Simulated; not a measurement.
# Zn2Mo: a trial structure relaxed, part 2 of 4

Where does Zn2Mo go from the start given, Cu2Sb type (P4/nmm, No. 129)?

DFT PBE, scalar-relativistic, plane waves, PAW. The steps go on from the part before.

### 3 Rough relaxation on the coarse mesh

input.yaml

```yaml
crystal:
  lattice:
    - [3.7322257417, 0.0, 0.0]
    - [0.0, 3.7322257417, 0.0]
    - [0.0, 0.0, 5.6946360201]
  atoms:
    - { symbol: Zn, position: [0.0, 0.0, 0.0] }
    - { symbol: Zn, position: [0.5, 0.5, 0.0] }
    - { symbol: Zn, position: [0.0, 0.5, 0.27] }
    - { symbol: Zn, position: [0.5, 0.0, 0.73] }
    - { symbol: Mo, position: [0.0, 0.5, 0.7] }
    - { symbol: Mo, position: [0.5, 0.0, 0.3] }
basis:
  ecutwfc: 420
kpoints:
  mp_grid: { grid: [6, 6, 4] }
hamiltonian:
  xc: pbe
scf:
  occupations: { method: gaussian, width: 0.1 }
  lower_state_search: "off"
output:
  forces: true
  stress: true
  eigenvalues: true
relax:
  adjacent_minimum: "off"
  f_tol: 0.04
  max_steps: 70
  cell: { stress_tol: 0.4 }
```

The run is started by

```bash
dft run input.yaml --threads 1 --pin off --max-ram 2560MiB --backend cpu --events-out ev --progress --plain --runs-dir out
```

Standard output:

```text
Warning: RAYON_NUM_THREADS=1 ignored (pool sized by the plan → 1); use --threads N
Engine: dft, x86_64-unknown-linux-gnu
Pseudopotentials: kind: paw
Pseudopotential: Zn, paw, valence charge 12, recommended cutoff 420 eV (normal), Zn.paw
Pseudopotential: Mo, paw, valence charge 14, recommended cutoff 420 eV (normal), Mo.paw
Functional definition: PBE
  parameter kappa = 0.804
  parameter beta = 0.06672455060314922
  exchange = pbe_x(kappa = kappa, mu = beta*pi^2/3)
  correlation = pbe_c(beta = beta)
Crystal: 6 atoms, lattice volume = 79.323 Å³
Basis set: ecut = 420 eV, 1555 PW (Γ), exchange–correlation on 50×50×80 points (8 copies of the dense FFT grid, shifted against one another)
Bands: 46, of which v1, the nominal top of the filled ones, is band 38 counted from 1 (37 counted from 0)
Symmetry: 16 space group operations
Space group: P4/nmm (ITA 129), of the structure as read, at distance tolerance 4.3e-5 Å
k-points: 30 of 144
Non-local potential: Zn, projectors of the file, l = 0: 2, l = 1: 2, l = 2: 3, l = 3: 1
Non-local potential: Mo, projectors of the file, l = 0: 3, l = 1: 2, l = 2: 2, l = 3: 1
PAW form: soft (Blöchl's): semilocal exchange-correlation on the pseudo side does not see the compensation charge
PAW one-centre angular grid: Zn, 590 points (default); XC on 64 Gauss nodes
PAW one-centre angular grid: Mo, 590 points (default); XC on 64 Gauss nodes
Initial density: superposition of atomic densities (neutral atoms: chi_scale 0, normalization atom), corrected by the library's trained network
Initial wavefunctions: pseudopotential atomic-orbital guess
Functional: x = pbe(κ = 0.804, μ = 0.2195149727645171), c = pbe(β = 0.06672455060314922)
SCF iter   1: F=—  HF=-23183.920035 eV  |F-HF|=—  |Δ(HF+E_count)|=         —  Δρ=8.87e-3  dr2=8.20e-2  ethr=1.77e-3  ⟨swp⟩=6.2  Hψ=5365  notcnv=0  defer=1
preconditioner: auto → Kerker (q_TF=auto, 2.709 Å⁻¹)  [metal: Δε(μ)=0.015 eV  Ē_g=13.856 eV  σ=0.100 eV  W_gap=0.09  n_scr=28 (ndim 8)  ℏωp=35.4 eV  f_vac=0.000  D(μ)=5.19/eV (n_scr^D=50)]
SCF iter   2: F=—  HF=-23183.907295 eV  |F-HF|=—  |Δ(HF+E_count)|=   1.27e-2  Δρ=4.36e-3  dr2=2.38e-2  ethr=1.08e-4  ⟨swp⟩=1.7  Hψ=1987  notcnv=0  defer=2
SCF iter   3: F=—  HF=-23183.903281 eV  |F-HF|=—  |Δ(HF+E_count)|=   4.01e-3  Δρ=2.38e-3  dr2=5.05e-3  ethr=3.13e-5  ⟨swp⟩=2.0  Hψ=2073  notcnv=0  defer=2
SCF iter   4: F=—  HF=-23183.901786 eV  |F-HF|=—  |Δ(HF+E_count)|=   1.50e-3  Δρ=6.93e-4  dr2=3.79e-4  ethr=6.65e-6  ⟨swp⟩=2.0  Hψ=2105  notcnv=0  defer=2
SCF iter   5: F=—  HF=-23183.901732 eV  |F-HF|=—  |Δ(HF+E_count)|=   5.36e-5  Δρ=2.48e-4  dr2=5.22e-5  ethr=4.99e-7  ⟨swp⟩=2.0  Hψ=2392  notcnv=0  defer=2
SCF iter   6: F=—  HF=-23183.901722 eV  |F-HF|=—  |Δ(HF+E_count)|=   1.05e-5  Δρ=1.56e-4  dr2=1.71e-5  ethr=6.87e-8  ⟨swp⟩=2.0  Hψ=2205  notcnv=0  defer=2
SCF iter   7: F=—  HF=-23183.901715 eV  |F-HF|=—  |Δ(HF+E_count)|=   6.61e-6  Δρ=4.37e-5  dr2=1.34e-6  ethr=2.24e-8  ⟨swp⟩=2.0  Hψ=2198  notcnv=0  defer=2
SCF iter   8: F=—  HF=-23183.901715 eV  |F-HF|=—  |Δ(HF+E_count)|=   8.76e-8  Δρ=1.42e-5  dr2=2.12e-7  ethr=1.76e-9  ⟨swp⟩=2.0  Hψ=2177  notcnv=0  defer=2
SCF iter   9: F=-23183.901715 eV  HF=-23183.901715 eV  |F-HF|=8.06e-9  |Δ(HF+E_count)|=   1.28e-8  Δρ=3.19e-6  dr2=1.46e-8  ethr=1.32e-10  ⟨swp⟩=9.0  Hψ=5756  notcnv=0
SCF 1 converged in 9 iterations: F = -23183.901715 eV  dr2 = 1.46e-8
relax step   1: F+E_penalty+E_count = -23183.90171515 eV  Δ(F+E_penalty+E_count) = +0.000e0 eV  max|allowed force component| = 3.083e0 eV/Å  Δτ_max = 0.0000 Å  P = +30.350 GPa  Ω = 79.323 Å³  (9 SCF iters, dr2 threshold 1.00e-7 eV, accepted)
Crystal: 6 atoms, lattice volume = 86.631 Å³
Basis set: ecut = 420 eV, 1683 PW (Γ), exchange–correlation on 50×50×80 points (8 copies of the dense FFT grid, shifted against one another)
Initial density: handed on by an earlier stage of this run
Initial wavefunctions: those handed on with the density
iter 1 solved again at ethr=2.95e-4 eV; its pass at ethr=3.10e-3 eV (dr2=2.24e-1 eV) is discarded
SCF iter   1: F=—  HF=-23185.434269 eV  |F-HF|=—  |Δ(HF+E_count)|=         —  Δρ=1.75e-2  dr2=2.30e-1  ethr=2.95e-4  ⟨swp⟩=1.1  Hψ=7364  notcnv=0
preconditioner: auto → Kerker (q_TF=auto, 2.669 Å⁻¹)  [metal: Δε(μ)=0.036 eV  Ē_g=8.589 eV  σ=0.100 eV  W_gap=0.20  n_scr=28 (ndim 8)  ℏωp=30.9 eV  f_vac=0.000  D(μ)=5.18/eV (n_scr^D=46)]
SCF iter   2: F=—  HF=-23185.392625 eV  |F-HF|=—  |Δ(HF+E_count)|=   4.16e-2  Δρ=7.97e-3  dr2=5.34e-2  ethr=2.95e-4  ⟨swp⟩=2.1  Hψ=2460  notcnv=0
SCF iter   3: F=—  HF=-23185.379299 eV  |F-HF|=—  |Δ(HF+E_count)|=   1.33e-2  Δρ=4.43e-3  dr2=1.33e-2  ethr=7.02e-5  ⟨swp⟩=2.0  Hψ=2405  notcnv=0
SCF iter   4: F=—  HF=-23185.375332 eV  |F-HF|=—  |Δ(HF+E_count)|=   3.97e-3  Δρ=1.11e-3  dr2=5.18e-4  ethr=1.75e-5  ⟨swp⟩=2.0  Hψ=2260  notcnv=0
SCF iter   5: F=—  HF=-23185.375576 eV  |F-HF|=—  |Δ(HF+E_count)|=   2.44e-4  Δρ=1.75e-4  dr2=2.96e-5  ethr=6.82e-7  ⟨swp⟩=2.4  Hψ=2675  notcnv=0
SCF iter   6: F=—  HF=-23185.375574 eV  |F-HF|=—  |Δ(HF+E_count)|=   1.65e-6  Δρ=3.80e-5  dr2=1.08e-6  ethr=3.90e-8  ⟨swp⟩=2.0  Hψ=2444  notcnv=0
SCF iter   7: F=-23185.375575 eV  HF=-23185.375575 eV  |F-HF|=8.39e-8  |Δ(HF+E_count)|=   3.56e-7  Δρ=1.15e-5  dr2=1.06e-7  ethr=7.89e-10  ⟨swp⟩=9.0  Hψ=6751  notcnv=0
SCF 2 converged in 7 iterations: F = -23185.375575 eV  dr2 = 1.06e-7
relax step   2: F+E_penalty+E_count = -23185.37557464 eV  Δ(F+E_penalty+E_count) = -1.474e0 eV  max|allowed force component| = 1.470e0 eV/Å  Δτ_max = 0.1143 Å  P = +7.680 GPa  Ω = 86.631 Å³  energy of the carried Pulay correction = -6.784e-3 eV  (7 SCF iters, dr2 threshold 6.00e-7 eV, accepted)
Crystal: 6 atoms, lattice volume = 88.743 Å³
Basis set: ecut = 420 eV, 1733 PW (Γ), exchange–correlation on 50×50×80 points (8 copies of the dense FFT grid, shifted against one another)
iter 1 solved again at ethr=2.21e-4 eV; its pass at ethr=3.10e-3 eV (dr2=1.68e-1 eV) is discarded
SCF iter   1: F=—  HF=-23186.136066 eV  |F-HF|=—  |Δ(HF+E_count)|=         —  Δρ=1.32e-2  dr2=1.71e-1  ethr=2.21e-4  ⟨swp⟩=1.0  Hψ=7437  notcnv=0
preconditioner: auto → Kerker (q_TF=auto, 2.659 Å⁻¹)  [metal: Δε(μ)=0.025 eV  Ē_g=8.371 eV  σ=0.100 eV  W_gap=0.14  n_scr=36 (ndim 8)  ℏωp=30.5 eV  f_vac=0.000  D(μ)=3.80/eV (n_scr^D=36)]
SCF iter   2: F=—  HF=-23186.106695 eV  |F-HF|=—  |Δ(HF+E_count)|=   2.94e-2  Δρ=7.55e-3  dr2=5.76e-2  ethr=2.21e-4  ⟨swp⟩=1.4  Hψ=1398  notcnv=0
SCF iter   3: F=—  HF=-23186.096970 eV  |F-HF|=—  |Δ(HF+E_count)|=   9.73e-3  Δρ=2.70e-3  dr2=3.24e-3  ethr=7.58e-5  ⟨swp⟩=2.0  Hψ=2682  notcnv=0
SCF iter   4: F=—  HF=-23186.094649 eV  |F-HF|=—  |Δ(HF+E_count)|=   2.32e-3  Δρ=1.02e-3  dr2=8.15e-4  ethr=4.27e-6  ⟨swp⟩=2.0  Hψ=2284  notcnv=0
SCF iter   5: F=—  HF=-23186.094679 eV  |F-HF|=—  |Δ(HF+E_count)|=   3.05e-5  Δρ=3.06e-4  dr2=1.00e-4  ethr=1.07e-6  ⟨swp⟩=2.0  Hψ=2456  notcnv=0
SCF iter   6: F=—  HF=-23186.094653 eV  |F-HF|=—  |Δ(HF+E_count)|=   2.63e-5  Δρ=5.89e-5  dr2=7.80e-6  ethr=1.32e-7  ⟨swp⟩=2.0  Hψ=2453  notcnv=0
SCF iter   7: F=—  HF=-23186.094652 eV  |F-HF|=—  |Δ(HF+E_count)|=   6.62e-7  Δρ=2.81e-5  dr2=8.85e-7  ethr=1.03e-8  ⟨swp⟩=2.2  Hψ=2309  notcnv=0
SCF iter   8: F=—  HF=-23186.094652 eV  |F-HF|=—  |Δ(HF+E_count)|=   2.43e-8  Δρ=3.09e-5  dr2=5.42e-7  ethr=7.89e-10  ⟨swp⟩=6.9  Hψ=6661  notcnv=0
SCF iter   9: F=-23186.094652 eV  HF=-23186.094652 eV  |F-HF|=8.85e-9  |Δ(HF+E_count)|=   3.23e-7  Δρ=4.16e-6  dr2=2.43e-8  ethr=7.14e-10  ⟨swp⟩=5.9  Hψ=5785  notcnv=0
SCF 3 converged in 9 iterations: F = -23186.094652 eV  dr2 = 2.43e-8
relax step   3: F+E_penalty+E_count = -23186.09465192 eV  Δ(F+E_penalty+E_count) = -7.191e-1 eV  max|allowed force component| = 9.171e-1 eV/Å  Δτ_max = 0.1082 Å  P = +0.791 GPa  Ω = 88.743 Å³  energy of the carried Pulay correction = -8.636e-3 eV  (9 SCF iters, dr2 threshold 6.00e-7 eV, accepted)
[... from here on, the SCF cycles and remarks between the steps are left out ...]
relax step   4: F+E_penalty+E_count = -23186.61991358 eV  Δ(F+E_penalty+E_count) = -5.253e-1 eV  max|allowed force component| = 1.125e-1 eV/Å  Δτ_max = 0.1248 Å  P = +1.760 GPa  Ω = 86.997 Å³  energy of the carried Pulay correction = -7.108e-3 eV  (8 SCF iters, dr2 threshold 6.00e-7 eV, accepted)
relax step   5: F+E_penalty+E_count = -23186.72138178 eV  Δ(F+E_penalty+E_count) = -1.015e-1 eV  max|allowed force component| = 1.847e-1 eV/Å  Δτ_max = 0.0467 Å  P = +2.050 GPa  Ω = 86.520 Å³  energy of the carried Pulay correction = -6.686e-3 eV  (7 SCF iters, dr2 threshold 6.00e-7 eV, accepted)
relax step   6: F+E_penalty+E_count = -23186.72949506 eV  Δ(F+E_penalty+E_count) = -8.113e-3 eV  max|allowed force component| = 6.179e-2 eV/Å  Δτ_max = 0.0037 Å  P = +0.484 GPa  Ω = 87.254 Å³  energy of the carried Pulay correction = -7.335e-3 eV  (6 SCF iters, dr2 threshold 6.00e-7 eV, accepted)
relax step   7: F+E_penalty+E_count = -23186.73005289 eV  Δ(F+E_penalty+E_count) = -5.578e-4 eV  max|allowed force component| = 8.736e-3 eV/Å  Δτ_max = 0.0042 Å  P = -0.106 GPa  Ω = 87.549 Å³  energy of the carried Pulay correction = -7.595e-3 eV  (6 SCF iters, dr2 threshold 6.00e-7 eV, accepted)
relax step   8: F+E_penalty+E_count = -23186.79428027 eV  Δ(F+E_penalty+E_count) = -6.423e-2 eV  max|allowed force component| = 2.059e-2 eV/Å  Δτ_max = 0.0000 Å  P = +0.879 GPa  Ω = 87.549 Å³  stress off target by 2.62e0 GPa  SCF on the basis re-selected at this cell (its energy is not comparable with the rows above)  (8 SCF iters)
relax step   9: F+E_penalty+E_count = -23186.80609397 eV  Δ(F+E_penalty+E_count) = -1.181e-2 eV  max|allowed force component| = 6.934e-3 eV/Å  Δτ_max = 0.0222 Å  P = +0.066 GPa  Ω = 88.105 Å³  energy of the carried Pulay correction = -3.679e-4 eV  (6 SCF iters, dr2 threshold 6.00e-7 eV, accepted)
relax step  10: F+E_penalty+E_count = -23186.80656603 eV  Δ(F+E_penalty+E_count) = -4.721e-4 eV  max|allowed force component| = 3.519e-3 eV/Å  Δτ_max = 0.0050 Å  P = -0.009 GPa  Ω = 88.175 Å³  energy of the carried Pulay correction = -4.112e-4 eV  (6 SCF iters, dr2 threshold 5.49e-7 eV, accepted)
iter 1 solved again at ethr=2.13e-7 eV; its pass at ethr=3.10e-3 eV (dr2=1.62e-4 eV) is discarded
SCF iter   1: F=—  HF=-23186.806725 eV  |F-HF|=—  |Δ(HF+E_count)|=         —  Δρ=2.76e-4  dr2=1.56e-6  ethr=2.13e-7  ⟨swp⟩=3.0  Hψ=8310  notcnv=0
preconditioner: auto → Kerker (q_TF=auto, 2.662 Å⁻¹)  [metal: Δε(μ)=0.078 eV  Ē_g=8.393 eV  σ=0.100 eV  W_gap=0.39  n_scr=36 (ndim 8)  ℏωp=30.6 eV  f_vac=0.000  D(μ)=1.63/eV (n_scr^D=8)]
SCF iter   2: F=—  HF=-23186.806957 eV  |F-HF|=—  |Δ(HF+E_count)|=   2.31e-4  Δρ=1.41e-4  dr2=5.36e-7  ethr=2.05e-9  ⟨swp⟩=2.5  Hψ=2431  notcnv=0
SCF iter   3: F=—  HF=-23186.806999 eV  |F-HF|=—  |Δ(HF+E_count)|=   4.27e-5  Δρ=1.79e-5  dr2=3.85e-8  ethr=7.05e-10  ⟨swp⟩=2.0  Hψ=2000  notcnv=0
iter 4 did not close the SCF: its close was put off for the readings that it lacked (scf_convergence_deferred on its scf_iter line)
SCF iter   4: F=-23186.807000 eV  HF=-23186.807000 eV  |F-HF|=3.52e-9  |Δ(HF+E_count)|=   4.63e-7  Δρ=2.13e-6  dr2=1.94e-9  ethr=5.06e-11  ⟨swp⟩=2.0  Hψ=2268  notcnv=0
iter 5 did not close the SCF: its close was put off for the readings that it lacked (scf_convergence_deferred on its scf_iter line)
SCF iter   5: F=-23186.807000 eV  HF=-23186.807000 eV  |F-HF|=3.20e-10  |Δ(HF+E_count)|=   4.89e-9  Δρ=6.92e-7  dr2=1.23e-10  ethr=2.56e-12  ⟨swp⟩=2.0  Hψ=2073  notcnv=0
SCF iter   6: F=-23186.807000 eV  HF=-23186.807000 eV  |F-HF|=3.64e-12  |Δ(HF+E_count)|=  3.35e-10  Δρ=1.93e-7  dr2=2.43e-11  ethr=1.00e-12  ⟨swp⟩=2.1  Hψ=4416  notcnv=0
SCF 11 converged in 6 iterations: F = -23186.807000 eV  dr2 = 2.43e-11
relax step  11: F+E_penalty+E_count = -23186.80699974 eV  Δ(F+E_penalty+E_count) = -4.337e-4 eV  max|allowed force component| = 3.479e-3 eV/Å  Δτ_max = 0.0000 Å  P = -0.016 GPa  Ω = 88.175 Å³  stress off target by 1.73e-2 GPa  SCF on the basis re-selected at this cell (its energy is not comparable with the rows above)  (6 SCF iters)
basis re-selected at this cell: Δ(F+E_penalty+E_count) = -4.337e-4 eV, ΔP = -0.006 GPa vs the last step (what re-selecting the basis moved, of the pressure what is left beyond the Pulay correction that the steps carried, after the strain that the cell walked since its last selection, with what the two solves' SCF thresholds leave and, on support functions, any second-order correction that the steps lacked; it is no measure of the basis error at this ecutwfc). This SCF's stress stands 1.73e-2 GPa from its target on what of the cell is left free (relax.cell.stress_tol is 4.00e-1 GPa) and its largest allowed force component is 3.48e-3 eV/Å (relax.f_tol is 4.00e-2 eV/Å): within both
SCF converged after 6 iterations
Free energy (F): -23186.807000 eV
Harris-Foulkes:  -23186.807000 eV  (|F-HF|=3.64e-12)
Internal energy: -23186.798842 eV  (E = F + TS)
E sigma→0 (E₀):  -23186.802921 eV
Entropy (-TS):   -0.008158 eV (-1.360 meV/atom)
Fermi energy:    15.019974 eV
--- Per-component energies (eV) ---
  E_band       = 107.501465
  E_kinetic    = 1404.113019
  E_local      = -7658.055694  (includes V_loc(G=0)·N_el)
  E_nonlocal   = 2720.359978
  E_hartree    = 3074.784308
  E_xc         = -920.164912
  E_vxc        = -671.535479  (∫ρ·V_xc dr)
  E_paw        = -13691.664447  (= ΣΔE_a)
  E_vpaw       = -1836.947706  (= ΣTr[D̂ρ^β])
  E_aug_tail   = -0.001339  (compensation charges beyond the density's cutoff)
  E_ewald      = -8116.169754
  E_smearing   = -0.008158  (= −TS)
  E_closure    = -0.000000  (closes the sum)
  Σ components = -23186.807000   (vs F -23186.807000, Δ=0.00e0)
--- Forces (eV/Å), atoms counted from 1 ---
  atom   1  Zn     0.00000000    -0.00000000     0.00000000
  atom   2  Zn    -0.00000000     0.00000000    -0.00000000
  atom   3  Zn    -0.00000000     0.00000000    -0.00020549
  atom   4  Zn     0.00000000     0.00000000     0.00020549
  atom   5  Mo    -0.00000000     0.00000000    -0.00347917
  atom   6  Mo     0.00000000    -0.00000000     0.00347917
  max |Σ_I F_I| component: 5.55e-17 eV/Å
--- Stress (GPa, compression-positive) ---
       -0.015073       0.000000       0.000000
        0.000000      -0.015073       0.000000
        0.000000       0.000000      -0.017252
  P = ⅓ Tr σ = -0.0158 GPa (-0.158 kbar)
--- Band table (eV; the first three rows and the last of 30) ---
  k-point 0: bands = ["-46.1568", "-46.1022", "-20.2507", "-20.2507", "-20.2495", "-20.0936", "-20.0807", "-20.0807", "4.6731", "6.2247", "6.4141", "6.6000", "6.7302", "6.7302", "6.9449", "7.3363", "7.3363", "7.4183", "7.4942", "7.6101", "7.6309", "7.7852", "7.8996", "7.9348", "7.9348", "8.0389", "8.0389", "8.0786", "8.2163", "8.6326", "9.7620", "12.1578", "12.5765", "13.9966", "13.9966", "14.5802", "14.7276", "15.1064", "15.1064", "15.8732", "16.3788", "16.4648", "16.4648", "19.9365", "20.2479", "20.4138"]
  k-point 1: bands = ["-46.1568", "-46.1022", "-20.2507", "-20.2507", "-20.2493", "-20.0938", "-20.0807", "-20.0807", "4.7808", "6.2329", "6.4151", "6.6322", "6.7182", "6.7182", "6.9741", "7.3422", "7.3422", "7.3515", "7.3766", "7.5809", "7.6591", "7.7766", "7.8965", "7.9500", "7.9500", "8.0405", "8.0405", "8.0923", "8.0945", "8.2163", "10.2950", "12.4141", "12.5690", "14.0429", "14.0429", "14.5836", "14.6781", "14.6781", "14.7273", "15.9151", "16.3793", "17.2347", "17.2347", "18.8737", "20.0753", "20.7176"]
  k-point 2: bands = ["-46.1568", "-46.1022", "-20.2507", "-20.2507", "-20.2492", "-20.0940", "-20.0807", "-20.0807", "4.9079", "6.2380", "6.4162", "6.7068", "6.7068", "6.7119", "7.0101", "7.0557", "7.3288", "7.3474", "7.3474", "7.5651", "7.6738", "7.7737", "7.8534", "7.8941", "7.9674", "7.9674", "8.0402", "8.0402", "8.1047", "8.2163", "10.5744", "12.5615", "12.7484", "14.2354", "14.2354", "14.2400", "14.2400", "14.5870", "14.7271", "16.0205", "16.3799", "18.0188", "18.2611", "18.2611", "19.4407", "19.4407"]
  k-point 29: bands = ["-46.1224", "-46.1224", "-20.3432", "-20.3432", "-20.1594", "-20.1594", "-20.1103", "-20.1103", "6.4824", "6.4824", "6.5298", "6.5298", "7.2131", "7.2131", "7.2195", "7.2195", "7.5112", "7.5112", "7.5275", "7.5275", "7.7388", "7.7388", "7.7662", "7.7662", "7.9716", "7.9716", "8.0966", "8.0966", "10.0443", "10.0443", "11.4528", "11.4528", "11.7019", "11.7019", "12.6741", "12.6741", "13.7827", "13.7827", "16.0614", "16.0614", "16.2305", "16.2305", "16.7433", "16.7433", "19.4525", "19.4525"]
--- Relaxed structure (9 steps of the walk, 9 accepted, 2 SCFs on fresh bases) ---
  F+E_penalty+E_count = -23186.80699974 eV   max|allowed force component| = 3.479e-3 eV/Å   (the final SCF, on the basis selected at the relaxed cell)
  cell:  # Å, volume = 88.1753 Å³
    - [3.5684733374292006, -7.109898378040085e-34, 1.5892801635936403e-33]
    - [1.6310943337856666e-33, 3.5684733374292006, -8.782815643461281e-34]
    - [2.4249283191244052e-33, -1.3400834189191072e-33, 6.924400310035519]
  atoms:
    - { symbol: Zn, position: [-8.482139348532988e-34, -3.483183500763388e-34, 6.346335795408281e-21] }
    - { symbol: Zn, position: [0.49999999999999994, 0.49999999999999994, 6.34633579540861e-21] }
    - { symbol: Zn, position: [-1.2029927757157974e-33, 0.49999999999999994, 0.2582519980907802] }
    - { symbol: Zn, position: [0.49999999999999994, 9.030475742719893e-35, 0.7417480019092195] }
    - { symbol: Mo, position: [1.2997445067005187e-33, 0.49999999999999994, 0.6256107004646754] }
    - { symbol: Mo, position: [0.49999999999999994, 2.451129130166829e-34, 0.3743892995353244] }
```

Wall time 84 s (1 thread of Intel Xeon Platinum 8375C at 2.90GHz (Ice Lake), shared host); peak memory 0.47 GiB.

Relaxation path:

| step | E - E(step 1) (eV/cell) | largest force component (eV/Å) | pressure (GPa) | volume (Å³) |
| --- | --- | --- | --- | --- |
| 1 | 0.0000 | 3.0827 | 30.35 | 79.32 |
| 2 | -1.4739 | 1.4700 | 7.68 | 86.63 |
| 3 | -2.1929 | 0.9171 | 0.79 | 88.74 |
| 4 | -2.7182 | 0.1125 | 1.76 | 87.00 |
| 5 | -2.8197 | 0.1847 | 2.05 | 86.52 |
| 6 | -2.8278 | 0.0618 | 0.48 | 87.25 |
| 7 | -2.8283 | 0.0087 | -0.11 | 87.55 |
| 8 | -2.8926 | 0.0206 | 0.88 | 87.55 |
| 9 | -2.9044 | 0.0069 | 0.07 | 88.10 |
| 10 | -2.9049 | 0.0035 | -0.01 | 88.18 |
| 11 | -2.9053 | 0.0035 | -0.02 | 88.18 |

Step 1 is the start. Steps 8, 11 each repeat the geometry before them on a plane-wave basis chosen anew, so the energy can jump there without any move.

|  | before | after | change |
| --- | --- | --- | --- |
| a (Å) | 3.732 | 3.568 | -4.4 % |
| b (Å) | 3.732 | 3.568 | -4.4 % |
| c (Å) | 5.695 | 6.924 | +21.6 % |
| volume (Å³/atom) | 13.22 | 14.70 | +11.2 % |
| shortest distance (Å) | 2.418 | 2.523 | +4.4 % |
| space group (0.01 Å) | P4/nmm | P4/nmm | same |

Forces and stress were held to the start's 16 operations: a distortion of lower symmetry was not tested.

[end of part 2 of 4]
